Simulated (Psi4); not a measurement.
# MP3/aug-cc-pVDZ run of SiHBrO (SMILES O[Si]Br)

What is the vertical ionisation energy of SiHBrO at MP3/aug-cc-pVDZ? 

Program for the calculation: Psi4 1.11.

### Step 1. The structure to begin with

The species is SiHBrO (4 atoms), meant as a singlet with charge 0. As SMILES, `O[Si]Br`. The coordinates come from a PBE0-D4/def2-TZVP relaxation.

Bond lengths: O1–Si2 1.636 Å, Si2–Br3 2.289 Å, O1–H4 0.963 Å. Angles: O1–Si2–Br3 101.2°, Si2–O1–H4 120.7°.

### Step 2. A single-point energy at MP3/aug-cc-pVDZ

File run.py:

```python
import numpy as np
from ase.calculators.psi4 import Psi4
from ase import Atoms

mol = Atoms(['O', 'Si', 'Br', 'H'], positions=[
    [-0.885200, 0.465100, -0.454500],
    [-0.590500, -0.799600, 0.539800],
    [1.692600, -0.725200, 0.691600],
    [-0.161400, 0.999400, -0.797200],
])
calc = Psi4(atoms=mol, method='mp3', basis='aug-cc-pVDZ', memory='1600MB', num_threads=1, charge=0, multiplicity=1, label='brhosi')
calc.psi4.set_options({'puream': True, 'e_convergence': 1e-09, 'd_convergence': 1e-08, 'scf_type': 'pk', 'num_frozen_docc': 15, 'mp_type': 'conv'})
mol.calc = calc

print(f'energy: {mol.get_potential_energy():.6f} eV')
```

Started as:

```sh
python run.py
```

brhosi.dat:

```text
[...]
  Running in c1 symmetry.
[...]
  Nuclear repulsion =  211.840014137076139
[...]
  Multiplicity = 1
[...]
  Nalpha       = 29
  Nbeta        = 29
[...]
    Number of basis functions: 95
[...]
   @RHF iter   1: -2936.66510420065697   -2.18276e+00   7.32158e-03 DIIS/ADIIS
[...]
   @RHF iter  12: -2936.84523269378633    3.18323e-12   2.97429e-09 DIIS
[...]
    Orbital Energies [Eh]
    ---------------------
    Doubly Occupied:
       1A   -490.060094     2A    -68.872435     3A    -65.197189
       4A    -58.553423     5A    -58.552994     6A    -58.552815
       7A    -20.606722     8A     -9.848619     9A     -7.458911
      10A     -7.455074    11A     -7.454228    12A     -6.209930
      13A     -4.311984    14A     -4.311242    15A     -4.309949
      16A     -3.194813    17A     -3.193399    18A     -3.192400
      19A     -3.188397    20A     -3.188375    21A     -1.383712
      22A     -1.011480    23A     -0.774696    24A     -0.632454
      25A     -0.561011    26A     -0.529313    27A     -0.429098
      28A     -0.428152    29A     -0.366801
[...]
  @RHF Final Energy: -2936.84523269378633
   => Energetics <=
    Nuclear Repulsion Energy =            211.8400141370761389
    One-Electron Energy =               -4509.7110756217507515
    Two-Electron Energy =                1361.0258287908884540
    Total Energy =                      -2936.8452326937867838
[...]
 Multipole Moments:
 ------------------------------------------------------------------------------------
     Multipole            Electronic (a.u.)      Nuclear  (a.u.)        Total (a.u.)
 ------------------------------------------------------------------------------------
 L = 1.  Multiply by 2.5417464519 to convert [e a0] to [Debye]
 Dipole X            :          8.0421385           -8.2434265           -0.2012881
 Dipole Y            :         -2.4719239            2.7469021            0.2749782
 Dipole Z            :          2.6259800           -2.8548365           -0.2288566
 Magnitude           :                                                    0.4104939
[...]
	SCS-MP2 Total Energy (a.u.)        : -2937.25456937962963
	SOS-MP2 Total Energy (a.u.)        : -2937.24719632198548
[...]
	SOS-PI-MP2 Total Energy (a.u.)     : -2937.27811660107773
[...]
	MP2 Total Energy (a.u.)            : -2937.26931549491928
[...]
	SCS-MP3 Total Energy (a.u.)        : -2937.25858960390269
[...]
	MP3 Total Energy (a.u.)            : -2937.28539639201108
[...]
```

On the terminal:

```text
energy: -79927.606785 eV
```

Run time: 34 s. Hardware: 1 thread of Intel Xeon Platinum 8375C at 2.90GHz (Ice Lake), shared host; peak memory 0.68 GiB.

### Step 3. The doublet cation, same level

File calc.py:

```python
import psi4

psi4.set_memory(1600000000)
psi4.set_num_threads(1)
psi4.set_output_file('psi4.out', False)

geom = psi4.geometry("""
1 2
O     -0.885200     0.465100    -0.454500
Si    -0.590500    -0.799600     0.539800
Br     1.692600    -0.725200     0.691600
H     -0.161400     0.999400    -0.797200
symmetry c1
no_reorient
no_com
""")

psi4.set_options({
    'reference': 'uhf',
    'puream': True,
    'e_convergence': 1e-09,
    'd_convergence': 1e-08,
    'scf_type': 'pk',
    'num_frozen_docc': 15,
    'maxiter': 200,
    'mp_type': 'conv',
})

e_tot = psi4.energy("mp3/aug-cc-pVDZ", molecule=geom)
print(f'total energy {e_tot:.8f} hartree = {e_tot * 27.211386:.5f} eV')
for k, v in sorted(psi4.core.scalar_variables().items()):
    print(f'{k:45s} {v:18.10f}')
```

Started as:

```sh
python calc.py
```

psi4.out:

```text
[...]
  Running in c1 symmetry.
[...]
  Nuclear repulsion =  211.840014137076111
[...]
  Multiplicity = 2
[...]
  Nalpha       = 29
  Nbeta        = 28
[...]
    Number of basis functions: 95
[...]
   @UHF iter   1: -2936.28657720918045   -1.80423e+00   7.42869e-03 ADIIS/DIIS
[...]
   @UHF iter  18: -2936.51368000768025   -6.36646e-12   8.40460e-09 DIIS
[...]
   @S^2 Observed:                7.834415184E-01
[...]
    Orbital Energies [Eh]
    ---------------------
    Alpha Occupied:
       1A   -490.316291     2A    -69.188565     3A    -65.451487
       4A    -58.810307     5A    -58.806692     6A    -58.806522
       7A    -20.833159     8A    -10.102678     9A     -7.719574
      10A     -7.705576    11A     -7.705126    12A     -6.521137
      13A     -4.627400    14A     -4.622741    15A     -4.620226
      16A     -3.452901    17A     -3.448943    18A     -3.448364
      19A     -3.436631    20A     -3.436594    21A     -1.605225
      22A     -1.262926    23A     -1.011887    24A     -0.865516
      25A     -0.783561    26A     -0.776416    27A     -0.686705
      28A     -0.659281    29A     -0.656302
    Alpha Virtual:
[...]
  @UHF Final Energy: -2936.51368000768025
   => Energetics <=
    Nuclear Repulsion Energy =            211.8400141370761105
    One-Electron Energy =               -4494.8895703538182715
    Two-Electron Energy =                1346.5358762090622804
    Total Energy =                      -2936.5136800076802501
  UHF NO Occupations:
  HONO-2 :   27  A 1.9995798
  HONO-1 :   28  A 1.9842475
[...]
 Multipole Moments:
 ------------------------------------------------------------------------------------
     Multipole            Electronic (a.u.)      Nuclear  (a.u.)        Total (a.u.)
 ------------------------------------------------------------------------------------
 L = 1.  Multiply by 2.5417464519 to convert [e a0] to [Debye]
 Dipole X            :        -82.7937003           82.6396132           -0.1540871
 Dipole Y            :         58.9265224          -60.1994934           -1.2729710
 Dipole Z            :        -50.7204303           51.6462150            0.9257847
 Magnitude           :                                                    1.5815421
[...]
	SCS-MP2 Total Energy (a.u.)        : -2936.89647942754164
	SOS-MP2 Total Energy (a.u.)        : -2936.88864558990872
[...]
	SOS-PI-MP2 Total Energy (a.u.)     : -2936.91748909623402
[...]
	MP2 Total Energy (a.u.)            : -2936.91214710280656
[...]
	SCS-MP3 Total Energy (a.u.)        : -2936.89964872440487
[...]
	MP3 Total Energy (a.u.)            : -2936.92482429026040
[...]
```

It took 40 s on 1 thread of Intel Xeon Platinum 8375C at 2.90GHz (Ice Lake), shared host; peak memory 0.68 GiB.

### Step 4. What came out

At MP3/aug-cc-pVDZ, 15 core orbitals frozen:

```
                                                                  quantity           value
                                              singlet SiHBrO: total energy  -2937.28540 Eh
                       singlet SiHBrO: HOMO energy (Hartree–Fock orbitals)        -9.98 eV
                       singlet SiHBrO: LUMO energy (Hartree–Fock orbitals)         0.60 eV
                     singlet SiHBrO: HOMO–LUMO gap (Hartree–Fock orbitals)        10.58 eV
              singlet SiHBrO: correlation energy (15 core orbitals frozen)      -440.2 mEh
                                              doublet cation: total energy  -2936.92482 Eh
doublet cation: HOMO energy (Hartree–Fock orbitals) (highest over α and β)       -17.62 eV
 doublet cation: LUMO energy (Hartree–Fock orbitals) (lowest over α and β)        -8.13 eV
              doublet cation: correlation energy (15 core orbitals frozen)      -411.1 mEh
                         doublet cation: ⟨S²⟩ of the reference determinant           0.783
                        vertical ionisation energy (to the doublet cation)        9.812 eV
```

The vertical ionisation energy comes to 9.81 eV (226 kcal/mol).
